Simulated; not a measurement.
**Si2N2H8 (SMILES N[SiH2][SiH2]N) at HF/6-31G(d) (spherical functions)**

Aim: the vertical singlet–triplet gap of Si2N2H8 at HF/6-31G* (spherical functions), from 2 runs. 

The calculation is run with an electronic-structure code.

41 further runs of the same task are left out: 41 set aside as unsound or not needed. Runs told in other sessions of the task aren't counted.

## (1) The molecule

Si2N2H8: 12 atoms, total charge 0, spin state singlet. As SMILES, `N[SiH2][SiH2]N`. The shape is that of a PBE0-D4/def2-TZVP optimisation. This is one conformer, not always the lowest.

Bond lengths: N1–Si2 1.729 Å, Si2–Si3 2.351 Å, Si3–N4 1.729 Å, N1–H5 1.009 Å, N1–H6 1.008 Å, Si2–H7 1.497 Å, Si2–H8 1.490 Å, Si3–H9 1.497 Å, Si3–H10 1.490 Å, N4–H11 1.009 Å, N4–H12 1.008 Å. Some angles: N1–Si2–Si3 104.4°, Si2–Si3–N4 104.4°, N1–Si2–H7 115.8°, N1–Si2–H8 107.8°, Si3–Si2–H7 110.7°, Si3–Si2–H8 112.5°, Si2–N1–H5 117.6°, Si2–N1–H6 120.2°, Si2–Si3–H9 110.7°, Si2–Si3–H10 112.5°.

## (2) A single-point energy at HF/6-31G(d) (spherical functions)

Contents of molecule.yaml:

```yaml
crystal:
  periodic: [false, false, false]
  atoms:
    - {symbol: "N", position_ang: [-1.097900, 1.361200, -0.600700]}
    - {symbol: Si, position_ang: [0.237500, 1.274800, 0.494900]}
    - {symbol: Si, position_ang: [0.906400, -0.977600, 0.422600]}
    - {symbol: N, position_ang: [-0.305600, -1.754400, -0.535700]}
    - {symbol: H, position_ang: [-1.011200, 0.880200, -1.483000]}
    - {symbol: H, position_ang: [-1.608700, 2.223300, -0.711100]}
    - {symbol: H, position_ang: [1.390800, 2.179400, 0.189700]}
    - {symbol: H, position_ang: [-0.252100, 1.681300, 1.841800]}
    - {symbol: H, position_ang: [1.090200, -1.519500, 1.806200]}
    - {symbol: H, position_ang: [2.216100, -1.161900, -0.262900]}
    - {symbol: H, position_ang: [-1.268400, -1.510600, -0.360100]}
    - {symbol: H, position_ang: [-0.219800, -2.731700, -0.767700]}
basis:
  gaussian: {orbitals: 6-31G_st_-spherical.json}
magnetization: {spin_polarized: false}
hamiltonian: {xc: hf}
accuracy: high
output: {orbitals: {seedname: orbitals}}
```

The basis set 6-31G* is read from a file made from the Basis Set Exchange's data (not shown).

Launch:

```sh
dft run molecule.yaml --threads 1 --pin off --max-ram 2610MiB --events-out events.jsonl --progress --plain --runs-dir runs
```

The log of the run:

```text
Warning: RAYON_NUM_THREADS=1 ignored (pool sized by the plan → 1); use --threads N
Functional definition: HF
  name "HF"
  exchange = exact_x
  correlation = 0
1921 factors; integrals over basis functions are off by at most 3.9e-9 eV
mean field evaluation 1: about -18810.5642 eV, gradient 3.9e1 eV
mean field evaluation 2: about -18810.7051 eV, gradient 3.9e1 eV
mean field evaluation 4: about -18814.3112 eV, gradient 3.1e0 eV
mean field evaluation 8: about -18814.3544 eV, gradient 8.1e-2 eV
mean field -18814.35442155 eV, -691.4147721645 hartree, gradient 3.6e-8 eV, S^2 0.000000; 0 other end points of the search recorded, 0 dependent functions left out
reference -18814.35442155 eV, -691.4147721645 hartree; 25, 25 occupied and 55, 55 virtual orbitals, 1921 factors
Total energy: -18814.35442155 eV, -691.4147721645 hartree
```

Run time: 1.7 s. Hardware: 1 thread of Intel Xeon 6975P-C (Granite Rapids), shared host; peak memory 0.23 GiB.

## (3) The triplet at the same level

Contents of run.yaml:

```yaml
crystal:
  periodic: [false, false, false]
  atoms:
    - {symbol: N, position_ang: [-1.097900, 1.361200, -0.600700]}
    - {symbol: Si, position_ang: [0.237500, 1.274800, 0.494900]}
    - {symbol: Si, position_ang: [0.906400, -0.977600, 0.422600]}
    - {symbol: "N", position_ang: [-0.305600, -1.754400, -0.535700]}
    - {symbol: H, position_ang: [-1.011200, 0.880200, -1.483000]}
    - {symbol: H, position_ang: [-1.608700, 2.223300, -0.711100]}
    - {symbol: H, position_ang: [1.390800, 2.179400, 0.189700]}
    - {symbol: H, position_ang: [-0.252100, 1.681300, 1.841800]}
    - {symbol: H, position_ang: [1.090200, -1.519500, 1.806200]}
    - {symbol: H, position_ang: [2.216100, -1.161900, -0.262900]}
    - {symbol: H, position_ang: [-1.268400, -1.510600, -0.360100]}
    - {symbol: H, position_ang: [-0.219800, -2.731700, -0.767700]}
basis:
  gaussian:
    orbitals: 6-31G_st_-spherical.json
total_charge: 0
magnetization:
  spin_polarized: true
  initial_magnetization: 2
hamiltonian:
  xc: hf
accuracy: high
output: {orbitals: {seedname: orbitals}}
```

The basis set 6-31G* is read from a file made from the Basis Set Exchange's data (not shown).

Launch:

```sh
dft run run.yaml --threads 1 --pin off --max-ram 2610MiB --events-out events.jsonl --progress --plain --runs-dir runs
```

The log of the run, shortened:

```text
Warning: RAYON_NUM_THREADS=1 ignored (pool sized by the plan → 1); use --threads N
Functional definition: HF
  name "HF"
[...]
1921 factors; integrals over basis functions are off by at most 3.9e-9 eV
[...]
mean field -18808.06850416 eV, -691.1837689613 hartree, gradient 2.9e-8 eV, S^2 2.006399; 1 other end points of the search recorded, 0 dependent functions left out
reference -18808.06850416 eV, -691.1837689613 hartree; 26, 24 occupied and 54, 56 virtual orbitals, 1921 factors
Total energy: -18808.06850416 eV, -691.1837689613 hartree
```

It took 6.6 s on 1 thread of Intel Xeon 6975P-C (Granite Rapids), shared host; peak memory 0.42 GiB.

## (4) Outcome

At HF/6-31G* (spherical functions):

| quantity | value |
| --- | --- |
| singlet: total energy | -691.41477 Eh |
| singlet: HOMO energy | -10.14 eV |
| singlet: LUMO energy | 3.37 eV |
| singlet: HOMO–LUMO gap | 13.51 eV |
| triplet: total energy | -691.18377 Eh |
| triplet: HOMO energy (highest over α and β) | -3.46 eV |
| triplet: LUMO energy (lowest over α and β) | -1.96 eV |
| triplet: ⟨S²⟩ | 2.006 |
| vertical energy of the triplet above the singlet | 6.286 eV |

What this shows: At this shape the triplet lies 6.29 eV (145 kcal/mol) above the singlet.
